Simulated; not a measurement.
# CO2 (CO2-I): the structure under pressure, part 3 of 4

The task, for CO2 (CO2-I): follow the structure under pressure.

DFT PBEsol, scalar-relativistic, plane waves, PAW. The steps go on from the part before.

## Step 4: Cell and atoms relaxed at 20 GPa

It takes the final geometry of step 3.

input.yaml reads:

```yaml
crystal:
  lattice:
    - [4.9578717106, 0.0, 0.0]
    - [0.0, 4.9578717106, 0.0]
    - [0.0, 0.0, 4.9578717106]
  atoms:
    - { symbol: C, position: [0.0, 0.0, 0.0] }
    - { symbol: C, position: [0.5, 0.0, 0.5] }
    - { symbol: C, position: [0.5, 0.5, 0.0] }
    - { symbol: C, position: [0.0, 0.5, 0.5] }
    - { symbol: O, position: [0.1352402056, 0.1352402056, 0.1352402056] }
    - { symbol: O, position: [0.8647597944, 0.8647597944, 0.8647597944] }
    - { symbol: O, position: [0.3647597944, 0.8647597944, 0.6352402056] }
    - { symbol: O, position: [0.6352402056, 0.1352402056, 0.3647597944] }
    - { symbol: O, position: [0.6352402056, 0.3647597944, 0.8647597944] }
    - { symbol: O, position: [0.3647597944, 0.6352402056, 0.1352402056] }
    - { symbol: O, position: [0.8647597944, 0.6352402056, 0.3647597944] }
    - { symbol: O, position: [0.1352402056, 0.3647597944, 0.6352402056] }
scf:
  occupations: { method: fixed }
output:
  forces: true
  stress: true
  eigenvalues: true
hamiltonian:
  xc: pbesol
basis:
  ecutwfc: 600
kpoints:
  mp_grid: { grid: [4, 4, 4] }
relax:
  f_tol: 0.003
  max_steps: 60
  cell: { stress_tol: 0.03, p_target: 20 }
```

Run with:

```bash
dft run input.yaml --threads 3 --pin off --max-ram 8192MiB --backend cpu --events-out ev --progress --plain --runs-dir out
```

Standard output:

```text
Warning: RAYON_NUM_THREADS=3 ignored (pool sized by the plan → 3); use --threads N
Engine: dft, x86_64-unknown-linux-gnu
Pseudopotentials: kind: paw
Pseudopotential: C, paw, valence charge 4, recommended cutoff 420 eV (normal), C.paw
Pseudopotential: O, paw, valence charge 6, recommended cutoff 420 eV (normal), O.paw
Functional definition: PBEsol
  exchange = pbesol_x
  correlation = pbesol_c
Crystal: 12 atoms, lattice volume = 121.867 Å³
Basis set: ecut = 600 eV, 4067 PW (Γ), exchange–correlation on 80×80×80 points (8 copies of the dense FFT grid, shifted against one another)
Bands: 44, of which v1, the nominal top of the filled ones, is band 32 counted from 1 (31 counted from 0)
Symmetry: 24 space group operations
Space group: Pa-3 (ITA 205), of the structure as read, at distance tolerance 5.0e-5 Å
k-points: 11 of 64
Non-local potential: C, projectors of the file, l = 0: 2, l = 1: 2, l = 2: 1
Non-local potential: O, projectors of the file, l = 0: 2, l = 1: 2, l = 2: 1
PAW form: soft (Blöchl's): semilocal exchange-correlation on the pseudo side does not see the compensation charge
PAW frozen core: C, regenerated for the run's functional, and the local potential with it (the file was generated under x = pbe(κ = 0.804, μ = 0.2195149727645171), c = pbe(β = 0.06672455060314922))
PAW frozen core: O, regenerated for the run's functional, and the local potential with it (the file was generated under x = pbe(κ = 0.804, μ = 0.2195149727645171), c = pbe(β = 0.06672455060314922))
PAW one-centre angular grid: C, 110 points (default); XC on 64 Gauss nodes
PAW one-centre angular grid: O, 110 points (default); XC on 64 Gauss nodes
Initial density: superposition of atomic densities (neutral atoms: chi_scale 0, normalization atom), corrected by the library's trained network
Initial wavefunctions: pseudopotential atomic-orbital guess
Functional: x = pbesol(κ = 0.804, μ = 0.12345679012345678), c = pbesol(β = 0.046)
SCF iter   1: F=—  HF=-5467.970829 eV  |F-HF|=—  |Δ(HF+E_count)|=         —  Δρ=1.56e-2  dr2=2.12e-1  ethr=1.77e-3  ⟨swp⟩=5.1  Hψ=1821  notcnv=0  defer=95
preconditioner: auto → Resta (q_TF=auto, 2.451 Å⁻¹)  ε∞=3.6  [insulator: Δε(μ)=7.108 eV  Ē_g=16.562 eV  n_scr=26 (ndim 8)  ℏωp=26.9 eV  f_vac=0.041  ε∞_Penn≈3.6]
SCF iter   2: F=—  HF=-5467.921771 eV  |F-HF|=—  |Δ(HF+E_count)|=   4.91e-2  Δρ=3.23e-3  dr2=7.36e-3  ethr=3.32e-4  ⟨swp⟩=2.1  Hψ=914  notcnv=0  defer=101
SCF iter   3: F=—  HF=-5467.922738 eV  |F-HF|=—  |Δ(HF+E_count)|=   9.67e-4  Δρ=1.50e-3  dr2=1.62e-3  ethr=1.15e-5  ⟨swp⟩=2.4  Hψ=807  notcnv=0  defer=102
SCF iter   4: F=—  HF=-5467.924058 eV  |F-HF|=—  |Δ(HF+E_count)|=   1.32e-3  Δρ=2.37e-4  dr2=5.74e-5  ethr=2.53e-6  ⟨swp⟩=2.8  Hψ=806  notcnv=0  defer=102
SCF iter   5: F=—  HF=-5467.923889 eV  |F-HF|=—  |Δ(HF+E_count)|=   1.68e-4  Δρ=4.32e-5  dr2=2.68e-6  ethr=8.96e-8  ⟨swp⟩=2.1  Hψ=714  notcnv=0  defer=44
SCF iter   6: F=—  HF=-5467.923897 eV  |F-HF|=—  |Δ(HF+E_count)|=   7.44e-6  Δρ=1.01e-5  dr2=1.14e-7  ethr=4.18e-9  ⟨swp⟩=2.0  Hψ=792  notcnv=0  defer=44
SCF iter   7: F=-5467.923897 eV  HF=-5467.923897 eV  |F-HF|=3.14e-9  |Δ(HF+E_count)|=   2.21e-7  Δρ=2.46e-6  dr2=3.86e-9  ethr=1.56e-10  ⟨swp⟩=11.2  Hψ=2324  notcnv=0
SCF 1 converged in 7 iterations: F = -5467.923897 eV  dr2 = 3.86e-9
relax step   1: F+E_penalty+E_count = -5467.92389714 eV  Δ(F+E_penalty+E_count) = +0.000e0 eV  max|allowed force component| = 1.269e-3 eV/Å  Δτ_max = 0.0000 Å  P = +9.993 GPa  Ω = 121.867 Å³  (7 SCF iters, dr2 threshold 1.00e-7 eV, accepted)
Crystal: 12 atoms, lattice volume = 104.884 Å³
Basis set: ecut = 600 eV, 3431 PW (Γ), exchange–correlation on 80×80×80 points (8 copies of the dense FFT grid, shifted against one another)
Initial density: handed on by an earlier stage of this run
Initial wavefunctions: those handed on with the density
iter 1 solved again at ethr=4.31e-4 eV; its pass at ethr=3.10e-3 eV (dr2=2.76e-1 eV) is discarded
SCF iter   1: F=—  HF=-5466.374230 eV  |F-HF|=—  |Δ(HF+E_count)|=         —  Δρ=2.01e-2  dr2=2.68e-1  ethr=4.31e-4  ⟨swp⟩=1.7  Hψ=2095  notcnv=0  defer=76
preconditioner: auto → Resta (q_TF=auto, 2.513 Å⁻¹)  ε∞=3.9  [insulator: Δε(μ)=6.960 eV  Ē_g=17.122 eV  n_scr=26 (ndim 8)  ℏωp=29.0 eV  f_vac=0.011  ε∞_Penn≈3.9]
SCF iter   2: F=—  HF=-5466.300409 eV  |F-HF|=—  |Δ(HF+E_count)|=   7.38e-2  Δρ=9.54e-3  dr2=4.29e-2  ethr=4.18e-4  ⟨swp⟩=2.0  Hψ=729  notcnv=0  defer=102
SCF iter   3: F=—  HF=-5466.291494 eV  |F-HF|=—  |Δ(HF+E_count)|=   8.91e-3  Δρ=3.29e-3  dr2=7.17e-3  ethr=6.70e-5  ⟨swp⟩=2.0  Hψ=813  notcnv=0  defer=103
SCF iter   4: F=—  HF=-5466.291041 eV  |F-HF|=—  |Δ(HF+E_count)|=   4.53e-4  Δρ=6.77e-4  dr2=2.47e-4  ethr=1.12e-5  ⟨swp⟩=2.5  Hψ=777  notcnv=0  defer=103
SCF iter   5: F=—  HF=-5466.291341 eV  |F-HF|=—  |Δ(HF+E_count)|=   3.00e-4  Δρ=1.21e-4  dr2=9.14e-6  ethr=3.86e-7  ⟨swp⟩=2.2  Hψ=750  notcnv=0  defer=72
SCF iter   6: F=-5466.291359 eV  HF=-5466.291358 eV  |F-HF|=3.09e-7  |Δ(HF+E_count)|=   1.73e-5  Δρ=2.38e-5  dr2=3.01e-7  ethr=1.87e-9  ⟨swp⟩=11.1  Hψ=2639  notcnv=0
SCF 2 converged in 6 iterations: F = -5466.291359 eV  dr2 = 3.01e-7
relax step   2: F+E_penalty+E_count = -5466.29135851 eV  Δ(F+E_penalty+E_count) = +1.633e0 eV  max|allowed force component| = 5.494e-2 eV/Å  Δτ_max = 0.0538 Å  P = +23.045 GPa  Ω = 104.884 Å³  energy of the carried Pulay correction = +5.569e-3 eV  (6 SCF iters, dr2 threshold 1.20e-6 eV, accepted)
Crystal: 12 atoms, lattice volume = 108.035 Å³
Basis set: ecut = 600 eV, 3695 PW (Γ), exchange–correlation on 80×80×80 points (8 copies of the dense FFT grid, shifted against one another)
iter 1 solved again at ethr=2.58e-5 eV; its pass at ethr=3.10e-3 eV (dr2=1.65e-2 eV) is discarded
SCF iter   1: F=—  HF=-5466.708219 eV  |F-HF|=—  |Δ(HF+E_count)|=         —  Δρ=4.46e-3  dr2=1.50e-2  ethr=2.58e-5  ⟨swp⟩=2.2  Hψ=1926  notcnv=0  defer=61
preconditioner: auto → Resta (q_TF=auto, 2.500 Å⁻¹)  ε∞=3.8  [insulator: Δε(μ)=6.913 eV  Ē_g=16.930 eV  n_scr=26 (ndim 8)  ℏωp=28.6 eV  f_vac=0.023  ε∞_Penn≈3.8]
SCF iter   2: F=—  HF=-5466.704037 eV  |F-HF|=—  |Δ(HF+E_count)|=   4.18e-3  Δρ=2.04e-3  dr2=2.34e-3  ethr=2.34e-5  ⟨swp⟩=2.0  Hψ=771  notcnv=0  defer=103
SCF iter   3: F=—  HF=-5466.703552 eV  |F-HF|=—  |Δ(HF+E_count)|=   4.85e-4  Δρ=7.29e-4  dr2=4.14e-4  ethr=3.66e-6  ⟨swp⟩=2.4  Hψ=797  notcnv=0  defer=103
SCF iter   4: F=—  HF=-5466.703481 eV  |F-HF|=—  |Δ(HF+E_count)|=   7.05e-5  Δρ=1.66e-4  dr2=1.57e-5  ethr=6.47e-7  ⟨swp⟩=2.7  Hψ=803  notcnv=0  defer=44
SCF iter   5: F=-5466.703502 eV  HF=-5466.703501 eV  |F-HF|=8.91e-7  |Δ(HF+E_count)|=   1.97e-5  Δρ=2.80e-5  dr2=5.61e-7  ethr=1.87e-9  ⟨swp⟩=9.4  Hψ=2691  notcnv=0
SCF 3 converged in 5 iterations: F = -5466.703502 eV  dr2 = 5.61e-7
relax step   3: F+E_penalty+E_count = -5466.70350174 eV  Δ(F+E_penalty+E_count) = -4.121e-1 eV  max|allowed force component| = 8.025e-3 eV/Å  Δτ_max = 0.0098 Å  P = +19.379 GPa  Ω = 108.035 Å³  energy of the carried Pulay correction = +4.444e-3 eV  (5 SCF iters, dr2 threshold 1.20e-6 eV, accepted)
Crystal: 12 atoms, lattice volume = 107.444 Å³
iter 1 solved again at ethr=9.33e-7 eV; its pass at ethr=3.10e-3 eV (dr2=5.97e-4 eV) is discarded
SCF iter   1: F=—  HF=-5466.631208 eV  |F-HF|=—  |Δ(HF+E_count)|=         —  Δρ=8.13e-4  dr2=4.67e-4  ethr=9.33e-7  ⟨swp⟩=2.6  Hψ=1779  notcnv=0  defer=102
preconditioner: auto → Resta (q_TF=auto, 2.503 Å⁻¹)  ε∞=3.9  [insulator: Δε(μ)=6.925 eV  Ē_g=16.965 eV  n_scr=26 (ndim 8)  ℏωp=28.7 eV  f_vac=0.018  ε∞_Penn≈3.9]
SCF iter   2: F=—  HF=-5466.631044 eV  |F-HF|=—  |Δ(HF+E_count)|=   1.64e-4  Δρ=3.75e-4  dr2=7.16e-5  ethr=7.30e-7  ⟨swp⟩=2.5  Hψ=770  notcnv=0  defer=102
SCF iter   3: F=—  HF=-5466.631028 eV  |F-HF|=—  |Δ(HF+E_count)|=   1.63e-5  Δρ=1.35e-4  dr2=1.26e-5  ethr=1.12e-7  ⟨swp⟩=2.3  Hψ=768  notcnv=0  defer=102
SCF iter   4: F=-5466.631027 eV  HF=-5466.631026 eV  |F-HF|=4.09e-7  |Δ(HF+E_count)|=   1.27e-6  Δρ=2.67e-5  dr2=3.83e-7  ethr=1.51e-9  ⟨swp⟩=7.6  Hψ=2696  notcnv=0
SCF 4 converged in 4 iterations: F = -5466.631027 eV  dr2 = 3.83e-7
relax step   4: F+E_penalty+E_count = -5466.63102669 eV  Δ(F+E_penalty+E_count) = +7.248e-2 eV  max|allowed force component| = 6.870e-5 eV/Å  Δτ_max = 0.0019 Å  P = +20.002 GPa  Ω = 107.444 Å³  energy of the carried Pulay correction = +4.651e-3 eV  (4 SCF iters, dr2 threshold 9.64e-7 eV, accepted)
Initial wavefunctions: pseudopotential atomic-orbital guess (no wavefunctions were taken with the density)
iter 1 solved again at ethr=1.18e-7 eV; its pass at ethr=3.10e-3 eV (dr2=7.54e-5 eV) is discarded
SCF iter   1: F=—  HF=-5466.626998 eV  |F-HF|=—  |Δ(HF+E_count)|=         —  Δρ=2.15e-4  dr2=3.92e-6  ethr=1.18e-7  ⟨swp⟩=3.8  Hψ=3066  notcnv=0  defer=105
preconditioner: auto → Resta (q_TF=auto, 2.503 Å⁻¹)  ε∞=3.9  [insulator: Δε(μ)=6.921 eV  Ē_g=16.969 eV  n_scr=26 (ndim 8)  ℏωp=28.7 eV  f_vac=0.020  ε∞_Penn≈3.9]
SCF iter   2: F=—  HF=-5466.626974 eV  |F-HF|=—  |Δ(HF+E_count)|=   2.45e-5  Δρ=1.13e-4  dr2=1.11e-6  ethr=6.13e-9  ⟨swp⟩=2.1  Hψ=717  notcnv=0  defer=78
SCF iter   3: F=—  HF=-5466.626978 eV  |F-HF|=—  |Δ(HF+E_count)|=   3.98e-6  Δρ=7.27e-6  dr2=4.74e-8  ethr=1.74e-9  ⟨swp⟩=2.5  Hψ=766  notcnv=0  defer=78
SCF iter   4: F=—  HF=-5466.626978 eV  |F-HF|=—  |Δ(HF+E_count)|=   3.89e-9  Δρ=2.35e-6  dr2=3.83e-9  ethr=7.40e-11  ⟨swp⟩=2.0  Hψ=788  notcnv=0  defer=78
SCF iter   5: F=—  HF=-5466.626978 eV  |F-HF|=—  |Δ(HF+E_count)|=   6.76e-9  Δρ=4.65e-7  dr2=1.96e-10  ethr=5.98e-12  ⟨swp⟩=2.0  Hψ=723  notcnv=0  defer=78
SCF iter   6: F=-5466.626978 eV  HF=-5466.626978 eV  |F-HF|=1.18e-11  |Δ(HF+E_count)|=  2.98e-10  Δρ=1.03e-7  dr2=8.27e-12  ethr=1.00e-12  ⟨swp⟩=11.6  Hψ=2470  notcnv=0
SCF 5 converged in 6 iterations: F = -5466.626978 eV  dr2 = 8.27e-12
relax step   5: F+E_penalty+E_count = -5466.62697782 eV  Δ(F+E_penalty+E_count) = +4.049e-3 eV  max|allowed force component| = 1.537e-3 eV/Å  Δτ_max = 0.0000 Å  P = +19.994 GPa  Ω = 107.444 Å³  stress off target by 5.88e-3 GPa  SCF on the basis re-selected at this cell (its energy is not comparable with the rows above)  (6 SCF iters)
basis re-selected at this cell: Δ(F+E_penalty+E_count) = +4.049e-3 eV, ΔP = -0.008 GPa vs the last step (what re-selecting the basis moved, of the pressure what is left beyond the Pulay correction that the steps carried, after the strain that the cell walked since its last selection, with what the two solves' SCF thresholds leave and, on support functions, any second-order correction that the steps lacked; it is no measure of the basis error at this ecutwfc). This SCF's stress stands 5.88e-3 GPa from its target on what of the cell is left free (relax.cell.stress_tol is 3.00e-2 GPa) and its largest allowed force component is 1.54e-3 eV/Å (relax.f_tol is 3.00e-3 eV/Å): within both
SCF converged after 6 iterations
Free energy (F): -5466.626978 eV
Harris-Foulkes:  -5466.626978 eV  (|F-HF|=1.18e-11)
Internal energy: -5466.626978 eV  (E = F + TS)
E sigma→0 (E₀):  -5466.626978 eV
Fermi energy:    2.761395 eV
--- Per-component energies (eV) ---
  E_band       = -328.451246
  E_kinetic    = 1758.162813
  E_local      = -3558.520148  (includes V_loc(G=0)·N_el)
  E_nonlocal   = 508.045109
  E_hartree    = 1126.112594
  E_xc         = -761.558541
  E_vxc        = -968.597430  (∫ρ·V_xc dr)
  E_paw        = -1605.856553  (= ΣΔE_a)
  E_vpaw       = -319.771630  (= ΣTr[D̂ρ^β])
  E_aug_tail   = 0.004838  (compensation charges beyond the density's cutoff)
  E_ewald      = -2933.383794
  E_core_change = 0.366705  (= ΣΔE_core)
  E_smearing   = -0.000000  (= −TS)
  E_closure    = 0.000000  (closes the sum)
  Σ components = -5466.626978   (vs F -5466.626978, Δ=0.00e0)
--- Forces (eV/Å), atoms counted from 1 ---
  atom   1  C     -0.00000000    -0.00000000     0.00000000
  atom   2  C     -0.00000000     0.00000000     0.00000000
  atom   3  C      0.00000000    -0.00000000    -0.00000000
  atom   4  C     -0.00000000     0.00000000    -0.00000000
  atom   5  O      0.00153710     0.00153710     0.00153710
  atom   6  O     -0.00153710    -0.00153710    -0.00153710
  atom   7  O     -0.00153710    -0.00153710     0.00153710
  atom   8  O      0.00153710     0.00153710    -0.00153710
  atom   9  O      0.00153710    -0.00153710    -0.00153710
  atom  10  O     -0.00153710     0.00153710     0.00153710
  atom  11  O     -0.00153710     0.00153710    -0.00153710
  atom  12  O      0.00153710    -0.00153710     0.00153710
  max |Σ_I F_I| component: 3.25e-18 eV/Å
--- Stress (GPa, compression-positive) ---
       19.994118       0.000000      -0.000000
        0.000000      19.994118      -0.000000
       -0.000000      -0.000000      19.994118
  P = ⅓ Tr σ = 19.9941 GPa (199.941 kbar)
--- Band table (eV; the first three rows and the last of 11) ---
  k-point 0: bands = ["-19.1164", "-17.9762", "-17.9762", "-17.9762", "-17.3714", "-17.3714", "-17.3714", "-17.0296", "-4.0230", "-4.0230", "-4.0230", "-3.5593", "-3.5593", "-3.5593", "-2.5470", "-2.2683", "-2.2683", "-1.6264", "-1.4297", "-1.4297", "-1.4297", "-0.0637", "-0.0637", "-0.0637", "0.4335", "0.4335", "0.4335", "2.1563", "2.1563", "2.1563", "2.7614", "2.7614", "9.9574", "9.9574", "9.9574", "10.4776", "10.8802", "10.8802", "12.0178", "12.0178", "12.0178", "15.0151", "15.0151", "15.0151"]
  k-point 1: bands = ["-18.9882", "-18.2171", "-17.9763", "-17.9758", "-17.3402", "-17.3198", "-17.3055", "-17.0784", "-4.2044", "-4.1211", "-3.9951", "-3.8887", "-3.1777", "-3.1672", "-2.7216", "-2.3616", "-2.0237", "-1.7963", "-1.6260", "-1.5450", "-1.2409", "-0.3989", "-0.3774", "-0.2488", "0.7779", "0.9066", "1.0863", "2.1102", "2.1333", "2.3526", "2.4138", "2.7425", "9.8291", "10.1051", "10.1403", "10.4735", "10.8548", "11.1902", "11.5834", "11.7852", "11.8445", "14.2390", "15.2940", "15.3338"]
  k-point 2: bands = ["-18.6450", "-18.6450", "-17.9758", "-17.9758", "-17.2883", "-17.2883", "-17.1978", "-17.1978", "-4.2154", "-4.2154", "-4.0558", "-4.0558", "-2.8381", "-2.8381", "-2.5861", "-2.5861", "-2.2122", "-2.2122", "-1.3978", "-1.3978", "-0.9549", "-0.9549", "-0.5344", "-0.5344", "1.5820", "1.5820", "1.6236", "1.6236", "1.9210", "1.9210", "2.6267", "2.6267", "9.8951", "9.8951", "10.4291", "10.4291", "11.0006", "11.0006", "11.5266", "11.5266", "12.6367", "12.6367", "15.6071", "15.6071"]
  k-point 10: bands = ["-18.2688", "-18.2688", "-18.2688", "-18.2688", "-17.3070", "-17.3070", "-17.3070", "-17.3070", "-4.1314", "-4.1314", "-4.1314", "-4.1314", "-3.2810", "-3.2810", "-3.2810", "-3.2810", "-0.8004", "-0.8004", "-0.8004", "-0.8004", "-0.7503", "-0.7503", "-0.7503", "-0.7503", "1.6635", "1.6635", "1.6635", "1.6635", "1.8590", "1.8590", "1.8590", "1.8590", "9.7718", "9.7718", "9.7718", "9.7718", "11.9390", "11.9390", "11.9390", "11.9390", "13.6895", "13.6895", "13.6895", "13.6895"]
--- Relaxed structure (4 steps of the walk, 4 accepted, 1 SCFs on fresh bases) ---
  F+E_penalty+E_count = -5466.62697782 eV   max|allowed force component| = 1.537e-3 eV/Å   (the final SCF, on the basis selected at the relaxed cell)
  cell:  # Å, volume = 107.4445 Å³
    - [4.754023680575621, 4.65433069893582e-33, 0.0]
    - [1.0592614694129799e-33, 4.754023680575621, 0.0]
    - [-1.0271626370065257e-33, 0.0, 4.754023680575621]
  atoms:
    - { symbol: C, position: [-1.020520584961524e-19, 5.83154619978013e-20, 1.020520584961521e-19] }
    - { symbol: C, position: [0.5, 5.831546199780129e-20, 0.5] }
    - { symbol: C, position: [0.5, 0.5, 1.0205205849615186e-19] }
    - { symbol: C, position: [-1.0205205849615177e-19, 0.5, 0.5] }
    - { symbol: O, position: [0.14058673067334623, 0.14058673067334623, 0.14058673067334623] }
    - { symbol: O, position: [0.8594132693266535, 0.8594132693266535, 0.8594132693266535] }
    - { symbol: O, position: [0.3594132693266537, 0.8594132693266535, 0.6405867306733463] }
    - { symbol: O, position: [0.6405867306733463, 0.14058673067334623, 0.3594132693266537] }
    - { symbol: O, position: [0.6405867306733463, 0.3594132693266537, 0.8594132693266535] }
    - { symbol: O, position: [0.3594132693266537, 0.6405867306733463, 0.14058673067334623] }
    - { symbol: O, position: [0.8594132693266535, 0.6405867306733463, 0.3594132693266537] }
    - { symbol: O, position: [0.14058673067334623, 0.3594132693266537, 0.6405867306733463] }
```

Run time: 6.3 s. Hardware: 3 threads of Intel Xeon 6975P-C (Granite Rapids), shared host; peak memory 0.55 GiB.

Relaxation path:

```
step  energy from step 1 (eV/cell)  largest force component (eV/Å)  pressure (GPa)  volume (Å³)
   1                        0.0000                          0.0013            9.99       121.87
   2                        1.6325                          0.0549           23.04       104.88
   3                        1.2204                          0.0080           19.38       108.04
   4                        1.2929                          0.0001           20.00       107.44
   5                        1.2969                          0.0015           19.99       107.44
```

Step 1 is the start. Step 5 repeats the geometry before it on a plane-wave basis chosen anew for that cell, so its energy need not be comparable with the rows above.

«Before» is this run's own start.

|  | before | after | change |
| --- | --- | --- | --- |
| a (Å) | 4.958 | 4.754 | -4.1 % |
| b (Å) | 4.958 | 4.754 | -4.1 % |
| c (Å) | 4.958 | 4.754 | -4.1 % |
| volume (Å³/atom) | 10.16 | 8.95 | -11.8 % |
| shortest distance (Å) | 1.161 | 1.158 | -0.3 % |
| space group (0.01 Å) | Pa-3 | Pa-3 | same |

Forces and stress were held to the start's 24 operations: a distortion of lower symmetry was not tested.

(Continued in part 4 of 4.)
